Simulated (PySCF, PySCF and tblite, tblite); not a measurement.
# cyclopropylboronic acid (C₃H₇BO₂): a path driven as rotation about a bond, and NMR exchange, part 2 of 3

PySCF and tblite. Atoms count from 0. Earlier steps stand in the parts before.

## 9. Barriers, rates and exchange

Job settings and geometry (Å):

```
{"job": {"smiles": "OB(O)C1CC1", "charge": 0, "mult": 1, "motion": "rotation", "what": "boronate", "atoms": [1, 2], "drives": [{"terms": [["t", [0, 1, 2, 7], 0.5], ["t", [3, 1, 2, 7], 0.5]], "by": 180, "n": 12}], "study": "path", "level": {"kind": "nmr", "xc": "BHandHLYP", "basis": "pcSseg-1", "solvent": "methanol"}, "fields": [200, 270, 900], "first": 0, "seed": 817, "kind": "path"}, "charge": 0, "multiplicity": 1}
O      2.315722     0.842221     0.039149
B      1.230583     0.013535    -0.008333
O      1.461702    -1.315371    -0.070357
C     -0.251978     0.541697     0.005943
C     -1.329094    -0.224708     0.740702
C     -1.334474    -0.200354    -0.744974
H      2.133559     1.778516     0.084738
H      2.392200    -1.541730    -0.074663
H     -0.376990     1.621331     0.025462
H     -1.035644    -1.140000     1.229661
H     -2.078493     0.342106     1.272871
H     -1.043049    -1.099056    -1.264930
H     -2.088432     0.382299    -1.252996
```

The program printed:

```text
stationary points (kcal/mol above the start)
  n  kind          group   xTB      DFT    lowest mode
  0  minimum      Cs       0.00     0.00      46.6
  1  saddle       C1      11.65     8.63    -627.1
  2  minimum      Cs       3.85     0.91      58.4

GFN2-xTB energies: T/K, barrier G, reaction G (kcal/mol), k forward, k back (1/s)
 150.00    10.41     3.78    0.00421   1.37e+03
 200.00    10.42     3.80       34.5   4.86e+05
 250.00    10.42     3.81   8.04e+03   1.71e+07
 298.15    10.44     3.81   2.79e+05   1.74e+08
 350.00    10.45     3.82   4.33e+06   1.05e+09
 400.00    10.48     3.82   3.15e+07   3.87e+09
 500.00    10.54     3.83   5.17e+08   2.43e+10

BHandHLYP/pcSseg-1 + D3(BJ), IEF-PCM methanol energies: T/K, barrier G, reaction G (kcal/mol), k forward, k back (1/s)
 150.00     7.39     0.85        107   1.84e+03
 200.00     7.39     0.86   6.96e+04   6.07e+05
 250.00     7.40     0.87   3.54e+06   2.04e+07
 298.15     7.41     0.88   4.59e+07   2.02e+08
 350.00     7.43     0.88   3.35e+08    1.2e+09
 400.00     7.45     0.89   1.42e+09   4.33e+09
 500.00     7.51     0.89   1.08e+10   2.66e+10
```

Barriers by level (kcal/mol; entropies in cal/(mol K)). Zero-point and thermal terms come from xTB in every row. ΔG‡ leaves symmetry out; the rate counts equivalent paths (a factor of 2); effective ΔG‡, where given, is the barrier that would give that rate by Eyring's equation alone:

```
                                        level    ΔE‡  with zero-point    ΔH‡   ΔS‡  ΔG‡ (298 K)  ΔE of reaction  k at 298 K (1/s)  effective ΔG‡
                                     GFN2-xTB  11.65            10.41  10.35  -0.3        10.44            3.85           2.8e+05          10.02
BHandHLYP/pcSseg-1 + D3(BJ), IEF-PCM methanol   8.63             7.39   7.32  -0.3         7.41            0.91           4.6e+07           7.00
```

Sites that the driver pairs across this motion, and where their lines would merge (no couplings; faster rotations or exchange between molecules can average them sooner):

```
nucleus                sites: shielding (ppm)  proton frequency (MHz)  spread (Hz)  coalescence (K)  lines at 298 K
    ¹⁷O            O2: 243.4; O2 (end): 239.7                     900          451        not given               –
    ¹³C            C3: 191.1; C3 (end): 190.4                     900          157        not given               –
    ¹³C    C4, C5: 183.2; C4, C5 (end): 183.8                     900          142        not given               –
     ¹H            H7: 27.50; H7 (end): 27.66                     900          142        not given               –
    ¹⁷O            O0: 217.7; O0 (end): 216.9                     900          103        not given               –
     ¹H  H9, H11: 31.48; H9, H11 (end): 31.58                     900           89        not given               –
     ¹H            H8: 32.24; H8 (end): 32.17                     900           67        not given               –
     ¹H            H6: 26.65; H6 (end): 26.59                     900           54        not given               –
```

A dash: the driver gave no coalescence for this row (it judged the minor form too scarce).

Rows that set an atom against itself at the end compare its shielding in the two forms.

Lines of quadrupolar nuclei are broad, so their coalescence could hardly be seen.

## 10. Shieldings, start: LC-wPBE/pcSseg-1 in methanol

Job settings and geometry (Å):

```
{"job": {"kind": "nmr", "xc": "LC-wPBE", "basis": "pcSseg-1", "solvent": "methanol", "pop": false}, "charge": 0, "multiplicity": 1}
O      2.315722     0.842221     0.039149
B      1.230583     0.013535    -0.008333
O      1.461702    -1.315371    -0.070357
C     -0.251978     0.541697     0.005943
C     -1.329094    -0.224708     0.740702
C     -1.334474    -0.200354    -0.744974
H      2.133559     1.778516     0.084738
H      2.392200    -1.541730    -0.074663
H     -0.376990     1.621331     0.025462
H     -1.035644    -1.140000     1.229661
H     -2.078493     0.342106     1.272871
H     -1.043049    -1.099056    -1.264930
H     -2.088432     0.382299    -1.252996
```

The program printed:

```text
coarse grid: 10856 points
cycle   1  E = -293.5354085583  dE =  1.203e+00  |g| = 8.262e-01  |ddm| = 2.991e+00
cycle   2  E = -293.5641872582  dE = -2.878e-02  |g| = 8.005e-01  |ddm| = 8.208e-01
cycle   3  E = -293.6627397208  dE = -9.855e-02  |g| = 4.552e-02  |ddm| = 3.911e-01
cycle   4  E = -293.6633764951  dE = -6.368e-04  |g| = 1.652e-02  |ddm| = 5.537e-02
cycle   5  E = -293.6634488377  dE = -7.234e-05  |g| = 6.037e-03  |ddm| = 2.001e-02
cycle   6  E = -293.6634587254  dE = -9.888e-06  |g| = 1.280e-03  |ddm| = 5.454e-03
final grid: 104856 points
cycle   7  E = -293.7257178234  dE = -5.448e-05  |g| = 4.295e-03  |ddm| = 2.222e-02
cycle   8  E = -293.7257200856  dE = -2.262e-06  |g| = 3.311e-03  |ddm| = 5.509e-03
cycle   9  E = -293.7257223313  dE = -2.246e-06  |g| = 4.468e-04  |ddm| = 2.039e-03
cycle  10  E = -293.7257223741  dE = -4.282e-08  |g| = 2.717e-04  |ddm| = 5.031e-04
cycle  11  E = -293.7257223887  dE = -1.462e-08  |g| = 3.872e-05  |ddm| = 2.253e-04
cycle  12  E = -293.7257223894  dE = -7.306e-10  |g| = 1.638e-05  |ddm| = 9.122e-05
converged SCF energy = -293.7257223894

GIAO shielding tensors (ppm)
atom      isotropic    diamagn.    paramagn.     s11        s22        s33       span
  0 O      217.648     388.243    -170.595     94.997    278.383    279.566    184.569
  1 B       69.469     192.759    -123.290     42.946     71.009     94.452     51.506
  2 O      241.608     389.087    -147.479    143.421    281.528    299.875    156.455
  3 C      193.408     256.431     -63.024    160.598    181.788    237.837     77.239
  4 C      185.901     251.898     -65.998    160.340    181.086    216.276     55.935
  5 C      186.004     251.961     -65.958    160.472    181.020    216.519     56.047
  6 H       26.489      31.883      -5.393     20.402     23.624     35.442     15.039
  7 H       27.320      29.390      -2.070     20.611     22.445     38.905     18.294
  8 H       31.945      33.522      -1.577     24.543     28.930     42.362     17.819
  9 H       31.283      31.573      -0.290     24.981     28.533     40.336     15.354
 10 H       31.046      30.649       0.397     25.059     26.287     41.792     16.734
 11 H       31.270      31.588      -0.318     24.924     28.564     40.322     15.398
 12 H       31.050      30.642       0.408     25.052     26.301     41.797     16.745
```

Run time: 12 s. Hardware: 1 thread of Arm Neoverse V2, shared host; peak memory 0.69 GiB.

This run: HOMO -11.01 eV, LUMO 3.77 eV; dipole 1.85 D.

## 11. Single-point energy, saddle of leg 1: LC-wPBE/pcSseg-1 in methanol

Job settings and geometry (Å):

```
{"job": {"kind": "sp", "xc": "LC-wPBE", "basis": "pcSseg-1", "solvent": "methanol", "pop": false}, "charge": 0, "multiplicity": 1}
O      2.312937     0.984563    -0.100472
B      1.296275     0.092189    -0.088867
O      1.623042    -1.224740    -0.277965
C     -0.211002     0.555994     0.033069
C     -1.236481    -0.313221     0.728245
C     -1.285646    -0.168404    -0.749378
H      2.078172     1.911055    -0.078060
H      1.748225    -1.797080     0.468688
H     -0.381712     1.623587     0.145793
H     -0.903985    -1.255794     1.136354
H     -1.992626     0.177012     1.323301
H     -0.970704    -1.005872    -1.352122
H     -2.076496     0.420711    -1.188586
```

The program printed:

```text
coarse grid: 10856 points
cycle   1  E = -293.5167956615  dE =  1.194e+00  |g| = 8.444e-01  |ddm| = 2.987e+00
cycle   2  E = -293.5431961267  dE = -2.640e-02  |g| = 8.252e-01  |ddm| = 8.717e-01
cycle   3  E = -293.6483489919  dE = -1.052e-01  |g| = 4.686e-02  |ddm| = 4.297e-01
cycle   4  E = -293.6489932202  dE = -6.442e-04  |g| = 1.957e-02  |ddm| = 5.594e-02
cycle   5  E = -293.6490838541  dE = -9.063e-05  |g| = 7.172e-03  |ddm| = 2.072e-02
cycle   6  E = -293.6490940382  dE = -1.018e-05  |g| = 1.910e-03  |ddm| = 5.966e-03
cycle   7  E = -293.6490949086  dE = -8.704e-07  |g| = 7.613e-04  |ddm| = 2.259e-03
final grid: 104856 points
cycle   8  E = -293.7113917792  dE = -5.312e-05  |g| = 4.221e-03  |ddm| = 2.254e-02
cycle   9  E = -293.7113940542  dE = -2.275e-06  |g| = 3.101e-03  |ddm| = 5.427e-03
cycle  10  E = -293.7113961787  dE = -2.124e-06  |g| = 3.481e-04  |ddm| = 1.975e-03
cycle  11  E = -293.7113962107  dE = -3.198e-08  |g| = 2.326e-04  |ddm| = 4.774e-04
cycle  12  E = -293.7113962206  dE = -9.932e-09  |g| = 3.383e-05  |ddm| = 1.837e-04
cycle  13  E = -293.7113962212  dE = -6.227e-10  |g| = 1.179e-05  |ddm| = 8.712e-05
converged SCF energy = -293.7113962212
```

Wall time 6.3 s (1 thread of Arm Neoverse V2, shared host); peak memory 0.62 GiB.

This run: HOMO -10.84 eV, LUMO 3.35 eV; dipole 2.65 D.

## 12. Shieldings, end: LC-wPBE/pcSseg-1 in methanol

Job settings and geometry (Å):

```
{"job": {"kind": "nmr", "xc": "LC-wPBE", "basis": "pcSseg-1", "solvent": "methanol", "pop": false}, "charge": 0, "multiplicity": 1}
O      2.356575     1.055161    -0.067221
B      1.362735     0.135341    -0.047119
O      1.758835    -1.157344    -0.078800
C     -0.167795     0.552419     0.010902
C     -1.168564    -0.282727     0.777584
C     -1.219795    -0.260049    -0.710038
H      2.081330     1.969524    -0.044366
H      1.051171    -1.799990    -0.063883
H     -0.369590     1.619845     0.033826
H     -0.814355    -1.176225     1.272040
H     -1.942098     0.231610     1.327559
H     -0.901896    -1.137847    -1.254610
H     -2.028895     0.269931    -1.189429
```

The program printed:

```text
coarse grid: 10856 points
cycle   1  E = -293.5300619982  dE =  1.207e+00  |g| = 8.358e-01  |ddm| = 2.986e+00
cycle   2  E = -293.5553357359  dE = -2.527e-02  |g| = 8.239e-01  |ddm| = 8.710e-01
cycle   3  E = -293.6604334579  dE = -1.051e-01  |g| = 4.683e-02  |ddm| = 4.306e-01
cycle   4  E = -293.6611021816  dE = -6.687e-04  |g| = 1.723e-02  |ddm| = 5.489e-02
cycle   5  E = -293.6611817795  dE = -7.960e-05  |g| = 5.652e-03  |ddm| = 1.980e-02
cycle   6  E = -293.6611903205  dE = -8.541e-06  |g| = 8.260e-04  |ddm| = 5.370e-03
final grid: 104856 points
cycle   7  E = -293.7242134864  dE = -5.868e-05  |g| = 4.301e-03  |ddm| = 2.381e-02
cycle   8  E = -293.7242159808  dE = -2.494e-06  |g| = 3.240e-03  |ddm| = 5.559e-03
cycle   9  E = -293.7242182028  dE = -2.222e-06  |g| = 4.042e-04  |ddm| = 2.049e-03
cycle  10  E = -293.7242182450  dE = -4.218e-08  |g| = 2.549e-04  |ddm| = 5.317e-04
cycle  11  E = -293.7242182503  dE = -5.283e-09  |g| = 3.477e-05  |ddm| = 2.146e-04
cycle  12  E = -293.7242182511  dE = -7.449e-10  |g| = 1.116e-05  |ddm| = 9.913e-05
converged SCF energy = -293.7242182511

GIAO shielding tensors (ppm)
atom      isotropic    diamagn.    paramagn.     s11        s22        s33       span
  0 O      216.507     387.100    -170.593     85.529    278.428    285.565    200.036
  1 B       69.439     192.880    -123.441     44.267     69.066     94.984     50.718
  2 O      238.118     389.847    -151.729    116.945    276.265    321.144    204.200
  3 C      192.740     258.071     -65.331    160.498    180.628    237.094     76.597
  4 C      186.574     252.785     -66.211    160.494    181.568    217.659     57.165
  5 C      186.577     252.795     -66.219    160.507    181.594    217.630     57.123
  6 H       26.433      31.637      -5.204     20.484     24.002     34.812     14.328
  7 H       27.443      33.198      -5.754     19.487     28.234     34.609     15.122
  8 H       31.880      34.147      -2.267     24.492     28.855     42.292     17.800
  9 H       31.365      32.481      -1.116     25.129     28.669     40.296     15.167
 10 H       31.035      31.159      -0.125     24.964     26.283     41.857     16.893
 11 H       31.364      32.475      -1.111     25.131     28.663     40.298     15.166
 12 H       31.036      31.158      -0.122     24.965     26.284     41.858     16.893
```

Run time: 12 s. Hardware: 1 thread of Arm Neoverse V2, shared host; peak memory 0.68 GiB.

Key values: HOMO -10.99 eV, LUMO 3.66 eV; dipole 3.51 D.

## 13. Second level: LC-wPBE/pcSseg-1 + D3(BJ), IEF-PCM methanol

Job settings and geometry (Å):

```
{"job": {"smiles": "OB(O)C1CC1", "charge": 0, "mult": 1, "motion": "rotation", "what": "boronate", "atoms": [1, 2], "drives": [{"terms": [["t", [0, 1, 2, 7], 0.5], ["t", [3, 1, 2, 7], 0.5]], "by": 180, "n": 12}], "study": "path", "level": {"kind": "nmr", "xc": "LC-wPBE", "basis": "pcSseg-1", "solvent": "methanol", "wide": true}, "fields": [200, 270, 900], "first": 0, "seed": 817, "kind": "pathvar"}, "charge": 0, "multiplicity": 1}
O      2.315722     0.842221     0.039149
B      1.230583     0.013535    -0.008333
O      1.461702    -1.315371    -0.070357
C     -0.251978     0.541697     0.005943
C     -1.329094    -0.224708     0.740702
C     -1.334474    -0.200354    -0.744974
H      2.133559     1.778516     0.084738
H      2.392200    -1.541730    -0.074663
H     -0.376990     1.621331     0.025462
H     -1.035644    -1.140000     1.229661
H     -2.078493     0.342106     1.272871
H     -1.043049    -1.099056    -1.264930
H     -2.088432     0.382299    -1.252996
```

The program printed:

```text
stationary points (kcal/mol above the start)
  n  kind          group   xTB      DFT    lowest mode
  0  minimum      Cs       0.00     0.00      46.6
  1  saddle       C1      11.65     8.94    -627.1
  2  minimum      Cs       3.85     0.81      58.4

GFN2-xTB energies: T/K, barrier G, reaction G (kcal/mol), k forward, k back (1/s)
 150.00    10.41     3.78    0.00421   1.37e+03
 200.00    10.42     3.80       34.5   4.86e+05
 250.00    10.42     3.81   8.04e+03   1.71e+07
 298.15    10.44     3.81   2.79e+05   1.74e+08
 350.00    10.45     3.82   4.33e+06   1.05e+09
 400.00    10.48     3.82   3.15e+07   3.87e+09
 500.00    10.54     3.83   5.17e+08   2.43e+10

BHandHLYP/pcSseg-1 + D3(BJ), IEF-PCM methanol energies: T/K, barrier G, reaction G (kcal/mol), k forward, k back (1/s)
 150.00     7.39     0.85        107   1.84e+03
 200.00     7.39     0.86   6.96e+04   6.07e+05
 250.00     7.40     0.87   3.54e+06   2.04e+07
 298.15     7.41     0.88   4.59e+07   2.02e+08
 350.00     7.43     0.88   3.35e+08    1.2e+09
 400.00     7.45     0.89   1.42e+09   4.33e+09
 500.00     7.51     0.89   1.08e+10   2.66e+10

LC-wPBE/pcSseg-1 + D3(BJ), IEF-PCM methanol energies: T/K, barrier G, reaction G (kcal/mol), k forward, k back (1/s)
 150.00     7.69     0.75       38.5        473
 200.00     7.70     0.76   3.23e+04   2.19e+05
 250.00     7.71     0.77   1.91e+06   9.05e+06
 298.15     7.72     0.78   2.74e+07   1.02e+08
 350.00     7.73     0.78   2.16e+08   6.68e+08
 400.00     7.76     0.79   9.64e+08    2.6e+09
 500.00     7.82     0.79   7.97e+09   1.77e+10
```

Barriers by level (kcal/mol; entropies in cal/(mol K)). Zero-point and thermal terms come from xTB in every row. ΔG‡ leaves symmetry out; the rate counts equivalent paths (a factor of 2); effective ΔG‡, where given, is the barrier that would give that rate by Eyring's equation alone:

```
                                        level    ΔE‡  with zero-point    ΔH‡   ΔS‡  ΔG‡ (298 K)  ΔE of reaction  k at 298 K (1/s)  effective ΔG‡
                                     GFN2-xTB  11.65            10.41  10.35  -0.3        10.44            3.85           2.8e+05          10.02
BHandHLYP/pcSseg-1 + D3(BJ), IEF-PCM methanol   8.63             7.39   7.32  -0.3         7.41            0.91           4.6e+07           7.00
  LC-wPBE/pcSseg-1 + D3(BJ), IEF-PCM methanol   8.94             7.69   7.63  -0.3         7.72            0.81           2.7e+07           7.31
```

[end of part 2 of 3]
